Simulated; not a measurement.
# Si64C63 (4H silicon carbide): the cost of one run

Program: an electronic-structure code. Level of theory: DFT PBE, scalar-relativistic, plane waves, PAW. These are calculated values, not measurements.

3 further runs of the same task are left out: 3 for a known fault of the program.

### Step 1. The starting structure

It takes space group P3m1 (No. 156, trigonal). The conventional cell has a = 12.316 Å, b = 12.316 Å, c = 10.082 Å, α = 90.00°, β = 90.00°, γ = 120.00°. Si (site symmetry 3m) is surrounded by 3 C at 1.89 Å. Si (site symmetry 1) is surrounded by 4 C at 1.89 Å. Si (site symmetry m) has 4 C at 1.89 Å as nearest neighbours. C (site symmetry 1) is surrounded by 4 Si at 1.89 Å. C (site symmetry m) is surrounded by 4 Si at 1.89 Å. Only part of the 39 independent sites is listed.

Coordinates:

```
Si C
1.0
    12.31600    0.00000    0.00000
    -6.15800   10.66597    0.00000
     0.00000    0.00000   10.08200
Si C
64 63
Direct
  0.00000 0.00000 0.00000
  0.00000 0.25000 0.00000
  0.00000 0.50000 0.00000
  0.00000 0.75000 0.00000
  0.25000 0.00000 0.00000
  0.25000 0.25000 0.00000
  0.25000 0.50000 0.00000
  0.25000 0.75000 0.00000
  0.50000 0.00000 0.00000
  0.50000 0.25000 0.00000
  0.50000 0.50000 0.00000
  0.50000 0.75000 0.00000
  0.75000 0.00000 0.00000
  0.75000 0.25000 0.00000
  0.75000 0.50000 0.00000
  0.75000 0.75000 0.00000
  0.08333 0.16667 0.25000
  0.08333 0.41667 0.25000
  0.08333 0.66667 0.25000
  0.08333 0.91667 0.25000
  0.33333 0.16667 0.25000
  0.33333 0.41667 0.25000
  0.33333 0.66667 0.25000
  0.33333 0.91667 0.25000
  0.58333 0.16667 0.25000
  0.58333 0.41667 0.25000
  0.58333 0.66667 0.25000
  0.58333 0.91667 0.25000
  0.83333 0.16667 0.25000
  0.83333 0.41667 0.25000
  0.83333 0.66667 0.25000
  0.83333 0.91667 0.25000
  0.16667 0.08333 0.50000
  0.16667 0.33333 0.50000
  0.16667 0.58333 0.50000
  0.16667 0.83333 0.50000
  0.41667 0.08333 0.50000
  0.41667 0.33333 0.50000
  0.41667 0.58333 0.50000
  0.41667 0.83333 0.50000
  0.66667 0.08333 0.50000
  0.66667 0.33333 0.50000
  0.66667 0.58333 0.50000
  0.66667 0.83333 0.50000
  0.91667 0.08333 0.50000
  0.91667 0.33333 0.50000
  0.91667 0.58333 0.50000
  0.91667 0.83333 0.50000
  0.08333 0.16667 0.75000
  0.08333 0.41667 0.75000
  0.08333 0.66667 0.75000
  0.08333 0.91667 0.75000
  0.33333 0.16667 0.75000
  0.33333 0.41667 0.75000
  0.33333 0.66667 0.75000
  0.33333 0.91667 0.75000
  0.58333 0.16667 0.75000
  0.58333 0.41667 0.75000
  0.58333 0.66667 0.75000
  0.58333 0.91667 0.75000
  0.83333 0.16667 0.75000
  0.83333 0.41667 0.75000
  0.83333 0.66667 0.75000
  0.83333 0.91667 0.75000
  0.00000 0.25000 0.18750
  0.00000 0.50000 0.18750
  0.00000 0.75000 0.18750
  0.25000 0.00000 0.18750
  0.25000 0.25000 0.18750
  0.25000 0.50000 0.18750
  0.25000 0.75000 0.18750
  0.50000 0.00000 0.18750
  0.50000 0.25000 0.18750
  0.50000 0.50000 0.18750
  0.50000 0.75000 0.18750
  0.75000 0.00000 0.18750
  0.75000 0.25000 0.18750
  0.75000 0.50000 0.18750
  0.75000 0.75000 0.18750
  0.08333 0.16667 0.43750
  0.08333 0.41667 0.43750
  0.08333 0.66667 0.43750
  0.08333 0.91667 0.43750
  0.33333 0.16667 0.43750
  0.33333 0.41667 0.43750
  0.33333 0.66667 0.43750
  0.33333 0.91667 0.43750
  0.58333 0.16667 0.43750
  0.58333 0.41667 0.43750
  0.58333 0.66667 0.43750
  0.58333 0.91667 0.43750
  0.83333 0.16667 0.43750
  0.83333 0.41667 0.43750
  0.83333 0.66667 0.43750
  0.83333 0.91667 0.43750
  0.16667 0.08333 0.68750
  0.16667 0.33333 0.68750
  0.16667 0.58333 0.68750
  0.16667 0.83333 0.68750
  0.41667 0.08333 0.68750
  0.41667 0.33333 0.68750
  0.41667 0.58333 0.68750
  0.41667 0.83333 0.68750
  0.66667 0.08333 0.68750
  0.66667 0.33333 0.68750
  0.66667 0.58333 0.68750
  0.66667 0.83333 0.68750
  0.91667 0.08333 0.68750
  0.91667 0.33333 0.68750
  0.91667 0.58333 0.68750
  0.91667 0.83333 0.68750
  0.08333 0.16667 0.93750
  0.08333 0.41667 0.93750
  0.08333 0.66667 0.93750
  0.08333 0.91667 0.93750
  0.33333 0.16667 0.93750
  0.33333 0.41667 0.93750
  0.33333 0.66667 0.93750
  0.33333 0.91667 0.93750
  0.58333 0.16667 0.93750
  0.58333 0.41667 0.93750
  0.58333 0.66667 0.93750
  0.58333 0.91667 0.93750
  0.83333 0.16667 0.93750
  0.83333 0.41667 0.93750
  0.83333 0.66667 0.93750
  0.83333 0.91667 0.93750
```

### Step 2. Relaxing the atoms: Si64C63 defect cell, no spin

Input file input.yaml:

```yaml
crystal:
  lattice:
    - [12.316, 0.0, 0.0]
    - [-6.158, 10.6659688732, 0.0]
    - [0.0, 0.0, 10.082]
  atoms:
    - { symbol: Si, position: [0.0, 0.0, 0.0] }
    - { symbol: Si, position: [0.0, 0.25, 0.0] }
    - { symbol: Si, position: [0.0, 0.5, 0.0] }
    - { symbol: Si, position: [0.0, 0.75, 0.0] }
    - { symbol: Si, position: [0.25, 0.0, 0.0] }
    - { symbol: Si, position: [0.25, 0.25, 0.0] }
    - { symbol: Si, position: [0.25, 0.5, 0.0] }
    - { symbol: Si, position: [0.25, 0.75, 0.0] }
    - { symbol: Si, position: [0.5, 0.0, 0.0] }
    - { symbol: Si, position: [0.5, 0.25, 0.0] }
    - { symbol: Si, position: [0.5, 0.5, 0.0] }
    - { symbol: Si, position: [0.5, 0.75, 0.0] }
    - { symbol: Si, position: [0.75, 0.0, 0.0] }
    - { symbol: Si, position: [0.75, 0.25, 0.0] }
    - { symbol: Si, position: [0.75, 0.5, 0.0] }
    - { symbol: Si, position: [0.75, 0.75, 0.0] }
    - { symbol: C, position: [0.0, 0.25, 0.1875] }
    - { symbol: C, position: [0.0, 0.5, 0.1875] }
    - { symbol: C, position: [0.0, 0.75, 0.1875] }
    - { symbol: C, position: [0.25, 0.0, 0.1875] }
    - { symbol: C, position: [0.25, 0.25, 0.1875] }
    - { symbol: C, position: [0.25, 0.5, 0.1875] }
    - { symbol: C, position: [0.25, 0.75, 0.1875] }
    - { symbol: C, position: [0.5, 0.0, 0.1875] }
    - { symbol: C, position: [0.5, 0.25, 0.1875] }
    - { symbol: C, position: [0.5, 0.5, 0.1875] }
    - { symbol: C, position: [0.5, 0.75, 0.1875] }
    - { symbol: C, position: [0.75, 0.0, 0.1875] }
    - { symbol: C, position: [0.75, 0.25, 0.1875] }
    - { symbol: C, position: [0.75, 0.5, 0.1875] }
    - { symbol: C, position: [0.75, 0.75, 0.1875] }
    - { symbol: Si, position: [0.0833333332, 0.1666666668, 0.25] }
    - { symbol: Si, position: [0.0833333332, 0.4166666667, 0.25] }
    - { symbol: Si, position: [0.0833333332, 0.6666666668, 0.25] }
    - { symbol: Si, position: [0.0833333332, 0.9166666668, 0.25] }
    - { symbol: Si, position: [0.3333333333, 0.1666666668, 0.25] }
    - { symbol: Si, position: [0.3333333333, 0.4166666667, 0.25] }
    - { symbol: Si, position: [0.3333333333, 0.6666666668, 0.25] }
    - { symbol: Si, position: [0.3333333333, 0.9166666668, 0.25] }
    - { symbol: Si, position: [0.5833333332, 0.1666666668, 0.25] }
    - { symbol: Si, position: [0.5833333332, 0.4166666667, 0.25] }
    - { symbol: Si, position: [0.5833333332, 0.6666666668, 0.25] }
    - { symbol: Si, position: [0.5833333332, 0.9166666668, 0.25] }
    - { symbol: Si, position: [0.8333333332, 0.1666666668, 0.25] }
    - { symbol: Si, position: [0.8333333332, 0.4166666667, 0.25] }
    - { symbol: Si, position: [0.8333333332, 0.6666666668, 0.25] }
    - { symbol: Si, position: [0.8333333332, 0.9166666668, 0.25] }
    - { symbol: C, position: [0.0833333332, 0.1666666668, 0.4375] }
    - { symbol: C, position: [0.0833333332, 0.4166666667, 0.4375] }
    - { symbol: C, position: [0.0833333332, 0.6666666668, 0.4375] }
    - { symbol: C, position: [0.0833333332, 0.9166666668, 0.4375] }
    - { symbol: C, position: [0.3333333333, 0.1666666668, 0.4375] }
    - { symbol: C, position: [0.3333333333, 0.4166666667, 0.4375] }
    - { symbol: C, position: [0.3333333333, 0.6666666668, 0.4375] }
    - { symbol: C, position: [0.3333333333, 0.9166666668, 0.4375] }
    - { symbol: C, position: [0.5833333332, 0.1666666668, 0.4375] }
    - { symbol: C, position: [0.5833333332, 0.4166666667, 0.4375] }
    - { symbol: C, position: [0.5833333332, 0.6666666668, 0.4375] }
    - { symbol: C, position: [0.5833333332, 0.9166666668, 0.4375] }
    - { symbol: C, position: [0.8333333332, 0.1666666668, 0.4375] }
    - { symbol: C, position: [0.8333333332, 0.4166666667, 0.4375] }
    - { symbol: C, position: [0.8333333332, 0.6666666668, 0.4375] }
    - { symbol: C, position: [0.8333333332, 0.9166666668, 0.4375] }
    - { symbol: Si, position: [0.1666666668, 0.0833333332, 0.5] }
    - { symbol: Si, position: [0.1666666668, 0.3333333333, 0.5] }
    - { symbol: Si, position: [0.1666666668, 0.5833333332, 0.5] }
    - { symbol: Si, position: [0.1666666668, 0.8333333332, 0.5] }
    - { symbol: Si, position: [0.4166666667, 0.0833333332, 0.5] }
    - { symbol: Si, position: [0.4166666667, 0.3333333333, 0.5] }
    - { symbol: Si, position: [0.4166666667, 0.5833333332, 0.5] }
    - { symbol: Si, position: [0.4166666667, 0.8333333332, 0.5] }
    - { symbol: Si, position: [0.6666666668, 0.0833333332, 0.5] }
    - { symbol: Si, position: [0.6666666668, 0.3333333333, 0.5] }
    - { symbol: Si, position: [0.6666666668, 0.5833333332, 0.5] }
    - { symbol: Si, position: [0.6666666668, 0.8333333332, 0.5] }
    - { symbol: Si, position: [0.9166666668, 0.0833333332, 0.5] }
    - { symbol: Si, position: [0.9166666668, 0.3333333333, 0.5] }
    - { symbol: Si, position: [0.9166666668, 0.5833333332, 0.5] }
    - { symbol: Si, position: [0.9166666668, 0.8333333332, 0.5] }
    - { symbol: C, position: [0.1666666668, 0.0833333332, 0.6875] }
    - { symbol: C, position: [0.1666666668, 0.3333333333, 0.6875] }
    - { symbol: C, position: [0.1666666668, 0.5833333332, 0.6875] }
    - { symbol: C, position: [0.1666666668, 0.8333333332, 0.6875] }
    - { symbol: C, position: [0.4166666667, 0.0833333332, 0.6875] }
    - { symbol: C, position: [0.4166666667, 0.3333333333, 0.6875] }
    - { symbol: C, position: [0.4166666667, 0.5833333332, 0.6875] }
    - { symbol: C, position: [0.4166666667, 0.8333333332, 0.6875] }
    - { symbol: C, position: [0.6666666668, 0.0833333332, 0.6875] }
    - { symbol: C, position: [0.6666666668, 0.3333333333, 0.6875] }
    - { symbol: C, position: [0.6666666668, 0.5833333332, 0.6875] }
    - { symbol: C, position: [0.6666666668, 0.8333333332, 0.6875] }
    - { symbol: C, position: [0.9166666668, 0.0833333332, 0.6875] }
    - { symbol: C, position: [0.9166666668, 0.3333333333, 0.6875] }
    - { symbol: C, position: [0.9166666668, 0.5833333332, 0.6875] }
    - { symbol: C, position: [0.9166666668, 0.8333333332, 0.6875] }
    - { symbol: Si, position: [0.0833333332, 0.1666666668, 0.75] }
    - { symbol: Si, position: [0.0833333332, 0.4166666667, 0.75] }
    - { symbol: Si, position: [0.0833333332, 0.6666666668, 0.75] }
    - { symbol: Si, position: [0.0833333332, 0.9166666668, 0.75] }
    - { symbol: Si, position: [0.3333333333, 0.1666666668, 0.75] }
    - { symbol: Si, position: [0.3333333333, 0.4166666667, 0.75] }
    - { symbol: Si, position: [0.3333333333, 0.6666666668, 0.75] }
    - { symbol: Si, position: [0.3333333333, 0.9166666668, 0.75] }
    - { symbol: Si, position: [0.5833333332, 0.1666666668, 0.75] }
    - { symbol: Si, position: [0.5833333332, 0.4166666667, 0.75] }
    - { symbol: Si, position: [0.5833333332, 0.6666666668, 0.75] }
    - { symbol: Si, position: [0.5833333332, 0.9166666668, 0.75] }
    - { symbol: Si, position: [0.8333333332, 0.1666666668, 0.75] }
    - { symbol: Si, position: [0.8333333332, 0.4166666667, 0.75] }
    - { symbol: Si, position: [0.8333333332, 0.6666666668, 0.75] }
    - { symbol: Si, position: [0.8333333332, 0.9166666668, 0.75] }
    - { symbol: C, position: [0.0833333332, 0.1666666668, 0.9375] }
    - { symbol: C, position: [0.0833333332, 0.4166666667, 0.9375] }
    - { symbol: C, position: [0.0833333332, 0.6666666668, 0.9375] }
    - { symbol: C, position: [0.0833333332, 0.9166666668, 0.9375] }
    - { symbol: C, position: [0.3333333333, 0.1666666668, 0.9375] }
    - { symbol: C, position: [0.3333333333, 0.4166666667, 0.9375] }
    - { symbol: C, position: [0.3333333333, 0.6666666668, 0.9375] }
    - { symbol: C, position: [0.3333333333, 0.9166666668, 0.9375] }
    - { symbol: C, position: [0.5833333332, 0.1666666668, 0.9375] }
    - { symbol: C, position: [0.5833333332, 0.4166666667, 0.9375] }
    - { symbol: C, position: [0.5833333332, 0.6666666668, 0.9375] }
    - { symbol: C, position: [0.5833333332, 0.9166666668, 0.9375] }
    - { symbol: C, position: [0.8333333332, 0.1666666668, 0.9375] }
    - { symbol: C, position: [0.8333333332, 0.4166666667, 0.9375] }
    - { symbol: C, position: [0.8333333332, 0.6666666668, 0.9375] }
    - { symbol: C, position: [0.8333333332, 0.9166666668, 0.9375] }
scf:
  occupations: { method: fixed }
output:
  forces: true
  stress: false
  eigenvalues: true
  efg: {}
hamiltonian:
  xc: pbe
kpoints:
  mp_grid: { grid: [1, 1, 1] }
basis:
  ecutwfc: 450
relax:
  f_tol: 0.02
  max_steps: 40
```

On the command line:

```console
$ dft run input.yaml --threads 8 --pin off --max-ram 22528MiB --backend cpu --events-out ev --progress --plain --runs-dir out
```

Q: Estimate wall time and peak memory on 8 threads of Intel Xeon Platinum 8375C at 2.90GHz (Ice Lake), shared host.

About 40 s, with a peak of 2 GiB.
